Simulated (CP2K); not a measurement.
# Si2N2H8O (SMILES N[Si](N)(O)[SiH3]), run twice

Wanted: energy and forces of Si2N2H8O, AM1.

The calculation is run with CP2K 2026.2.

## (1) The structure to begin with

Si2N2H8O: 13 atoms, total charge 0, spin state singlet. SMILES: `N[Si](N)(O)[SiH3]`. The shape comes from a force field and isn't a relaxed structure. This is one conformer, not always the lowest.

Bond lengths: N1–Si2 1.616 Å, Si2–N3 1.664 Å, Si2–O4 1.693 Å, Si2–Si5 2.310 Å, N1–H6 1.069 Å, N1–H7 1.044 Å, N3–H8 1.062 Å, N3–H9 1.013 Å, O4–H10 0.982 Å, Si5–H11 1.467 Å, Si5–H12 1.504 Å, Si5–H13 1.441 Å. Some angles: N1–Si2–N3 96.1°, N1–Si2–O4 103.0°, N1–Si2–Si5 118.2°, N3–Si2–O4 101.6°, N3–Si2–Si5 118.9°, O4–Si2–Si5 115.7°, Si2–N1–H6 109.8°, Si2–N1–H7 110.0°, Si2–N3–H8 110.0°, Si2–N3–H9 110.4°.

## (2) Try one

File molecule.xyz:

```xyz
13

N     -0.869000     1.014400    -1.091000
Si     0.144800     0.101600    -0.225300
N      0.877000     1.361600     0.577500
O      1.334100    -0.321900    -1.352800
Si    -0.736700    -1.644500     1.003500
H     -1.528900     1.543300    -0.437300
H     -0.354700     1.820400    -1.510800
H      1.565800     0.985200     1.293100
H      1.549400     1.820900    -0.025900
H      0.883800    -0.653200    -2.159800
H     -1.333800    -2.680600     0.154500
H     -1.786000    -1.136000     1.953900
H      0.274700    -2.245700     1.835200
```

File molecule.inp:

```
&GLOBAL
    PROJECT molecule
    RUN_TYPE ENERGY_FORCE
    PRINT_LEVEL MEDIUM
&END GLOBAL
&FORCE_EVAL
    METHOD Quickstep
    &DFT
        CHARGE 0
        MULTIPLICITY 1
        &QS
            METHOD GFN2
            EPS_DEFAULT 1.0E-10
            &SE
                &COULOMB
                    CUTOFF [angstrom] 50
                    RC_RANGE [angstrom] 0
                &END COULOMB
                &EXCHANGE
                    CUTOFF [angstrom] 50
                    RC_RANGE [angstrom] 0
                &END EXCHANGE
            &END SE
        &END QS
        &POISSON
            PERIODIC NONE
            POISSON_SOLVER ANALYTIC
        &END POISSON
        ! self-consistent field
        &SCF
            SCF_GUESS ATOMIC
            EPS_SCF 1.0E-07
            MAX_SCF 150
            ADDED_MOS 8
            &DIAGONALIZATION
                ALGORITHM STANDARD
            &END DIAGONALIZATION
            &MIXING
                METHOD DIRECT_P_MIXING
                ALPHA 0.4
            &END MIXING
        &END SCF
        ! extra output
        &PRINT
            &MOMENTS
                PERIODIC F
                REFERENCE COM
                MAX_MOMENT 1
            &END MOMENTS
            &MO ON
                ENERGIES T
                OCCUPATION_NUMBERS T
                NDIGITS 6
                &EACH
                    QS_SCF 0
                &END EACH
                ADD_LAST NUMERIC
            &END MO
            &HIRSHFELD OFF
            &END HIRSHFELD
        &END PRINT
    &END DFT
    &SUBSYS
        &CELL
            ABC [angstrom] 13.4 14.5 14.1
            PERIODIC NONE
        &END CELL
        &TOPOLOGY
            COORD_FILE_NAME molecule.xyz
            COORD_FILE_FORMAT XYZ
            &CENTER_COORDINATES
            &END CENTER_COORDINATES
        &END TOPOLOGY
    &END SUBSYS
    ! extra output
    &PRINT
        &FORCES ON
        &END FORCES
    &END PRINT
&END FORCE_EVAL
```

On the command line:

```console
OMP_NUM_THREADS=1 cp2k.psmp -i molecule.inp -o molecule.out
```

Log:

```text
*******************************************************************************
 *   ___                                                                       *
 *  /   \                                                                      *
 * [ABORT]                                                                     *
 *  \___/                   invalid value for enumeration:GFN2                 *
 *    |                                                                        *
 *  O/|                                                                        *
 * /| |                                                                        *
 * / \                                     input/input_enumeration_types.F:215 *
 *******************************************************************************

 ===== Routine Calling Stack =====

            6 val_create_parsing
            5 section_vals_parse
            4 section_vals_parse
            3 section_vals_parse
            2 section_vals_parse
            1 read_input

Program received signal SIGABRT: Process abort signal.

Backtrace for this error:
#0  0x41deda37f957 in ???
#1  0x41defac34cac in __pthread_kill_implementation
#2  0x41defabdbfb7 in raise
#3  0x41defabc5d37 in abort
#4  0x41dedaa52d83 in ???
#5  0x41dedaa54297 in ???
#6  0x41dedaa54497 in ???
#7  0x41dedabb226f in ???
#8  0x41dedabc183b in ???
#9  0x41dedabc367b in ???
#10  0x41dedabc38f7 in ???
#11  0x41dedabc38f7 in ???
#12  0x41dedabc38f7 in ???
#13  0x41deda499807 in ???
#14  0x41dedad04e8b in ???
#15  0x41dedad09d0b in ???
#16  0x41deda420db3 in ???
#17  0x41deda41ef13 in ???
#18  0x41defabc6573 in __libc_start_call_main
#19  0x41defabc6657 in __libc_start_main_impl
#20  0x41deda41f06f in ???
#21  0xffffffffffffffff in ???
```

It took 0.34 s on 1 thread of Arm Neoverse N1, shared host; peak memory 0.13 GiB.

## (3) Reading the log

The program refused the input.

The log says `\___/                   invalid value for enumeration:GFN2`. The fault: the keyword for the method is given a word that it doesn't take.

## (4) The mended input

molecule.xyz is that of step 2.

File calc.inp:

```
&FORCE_EVAL
  METHOD QUICKSTEP
  &DFT
    &QS
      METHOD AM1
      EPS_DEFAULT 1.0E-10
      &SE
        &COULOMB
          CUTOFF [angstrom] 50
          RC_RANGE [angstrom] 0
        &END COULOMB
        &EXCHANGE
          CUTOFF [angstrom] 50
          RC_RANGE [angstrom] 0
        &END EXCHANGE
      &END SE
    &END QS
    &POISSON
      PERIODIC NONE
      POISSON_SOLVER ANALYTIC
    &END POISSON
    &SCF
      SCF_GUESS ATOMIC
      EPS_SCF 1.0E-07
      MAX_SCF 150
      ADDED_MOS 8
      &DIAGONALIZATION
        ALGORITHM STANDARD
      &END DIAGONALIZATION
      &MIXING
        METHOD DIRECT_P_MIXING
        ALPHA 0.4
      &END MIXING
    &END SCF
    &PRINT
      &MOMENTS
        PERIODIC F
        REFERENCE COM
        MAX_MOMENT 1
      &END MOMENTS
      &MO ON
        ENERGIES T
        OCCUPATION_NUMBERS T
        NDIGITS 6
        &EACH
          QS_SCF 0
        &END EACH
        ADD_LAST NUMERIC
      &END MO
      &HIRSHFELD OFF
      &END HIRSHFELD
    &END PRINT
  &END DFT
  &SUBSYS
    &CELL
      ABC 13.4 14.5 14.1
      PERIODIC NONE
    &END CELL
    &TOPOLOGY
      COORD_FILE_NAME molecule.xyz
      COORD_FILE_FORMAT XYZ
      &CENTER_COORDINATES
      &END CENTER_COORDINATES
    &END TOPOLOGY
  &END SUBSYS
  &PRINT
    &FORCES ON
    &END FORCES
  &END PRINT
&END FORCE_EVAL
&GLOBAL
  PROJECT_NAME calc
  RUN_TYPE ENERGY_FORCE
  PRINT_LEVEL MEDIUM
&END GLOBAL
```

On the command line:

```console
OMP_NUM_THREADS=1 cp2k.psmp -i calc.inp > calc.out 2>&1
```

Log:

```text
CP2K| version string:                                       CP2K version 2026.2
[...]
 GLOBAL| Method name                                                        CP2K
[...]
 GLOBAL| Run type                                                   ENERGY_FORCE
[...]
                             - Atoms:                                         13
[...]
                             - Spherical basis functions:                     28
[...]
 Number of electrons:                                                         32
[...]
     1 P_Mix/Diag. 0.40E+00    0.0     0.66958441       -29.7975626484 -2.98E+01
[...]
    23 DIIS/Diag.  0.47E-07    0.0     0.00000006       -37.2026896028 -1.21E-13
  *** SCF run converged in    23 steps ***
  Core-core repulsion energy [eV]:                           2384.23581169627778
  Core Hamiltonian energy [eV]:                             -1655.41862146585459
  Two-electron integral energy [eV]:                        -3482.30771501677464
  Electronic energy [eV]:                                   -3396.57247897424168
  Total energy [eV]:                                        -1012.33666727796401
  Atomic reference energy [eV]:                              1009.94823607419210
  Heat of formation [kcal/mol]:                               -55.07853638164393
[...]
 SE_DIPOLE| Moment [Debye]         -0.24431700      -0.48045159       0.00904636
 SE_DIPOLE| Derivative [a.u.]       0.00000000       0.00000000       0.00000000
 ENERGY| Total FORCE_EVAL ( QS ) energy [hartree]            -37.202689602794734
 FORCES| Atomic forces [hartree/bohr]
 FORCES|   Atom     x               y               z               |f|
 FORCES|      1 -9.04555559E-02  1.05535174E-01 -1.99739485E-02   1.40423784E-01
 FORCES|      2 -3.51288290E-03 -3.12102901E-02  3.19618566E-02   4.48105214E-02
 FORCES|      3  1.17724939E-01 -5.37599990E-03  7.64802317E-02   1.40489461E-01
 FORCES|      4  2.59185664E-02 -3.94518158E-02 -6.21339566E-02   7.80310606E-02
 FORCES|      5 -2.51604619E-02 -1.10614393E-02  1.98152754E-02   3.38828780E-02
 FORCES|      6  8.19525588E-03 -2.74501373E-02 -3.78577468E-02   4.74750592E-02
 FORCES|      7 -2.06568631E-02 -2.70543230E-02 -8.42778231E-03   3.50666494E-02
 FORCES|      8 -3.44772038E-02  2.48409119E-02 -8.05513649E-03   4.32508232E-02
 FORCES|      9 -1.52291383E-02  1.37093021E-02  2.74732165E-03   2.06741238E-02
 FORCES|     10  2.23890127E-02  4.01913504E-03  1.04088781E-02   2.50153170E-02
 FORCES|     11 -1.99790287E-05  6.04859597E-04 -1.42963319E-03   1.55245140E-03
 FORCES|     12  6.60362005E-03 -2.87490715E-03 -8.17581534E-03   1.08957260E-02
 FORCES|     13  8.68069072E-03 -4.23046971E-03  4.64045571E-03   1.07137806E-02
[...]
```

Run time: 0.5 s. Hardware: 1 thread of Arm Neoverse N1, shared host; peak memory 0.13 GiB.

## (5) Summary of results

Level: AM1.

| quantity | value |
| --- | --- |
| total energy | -37.20269 Eh |
| dipole moment | 0.54 D |
| HOMO energy | -10.32 eV |
| LUMO energy | -0.92 eV |
| HOMO–LUMO gap | 9.39 eV |
| heat of formation at this unrelaxed shape | -55.1 kcal/mol |
| largest force on an atom | 7.224 eV/Å |

What this shows: The largest force is 7.22 eV/Å: the shape isn't a stationary point for this species at this level.
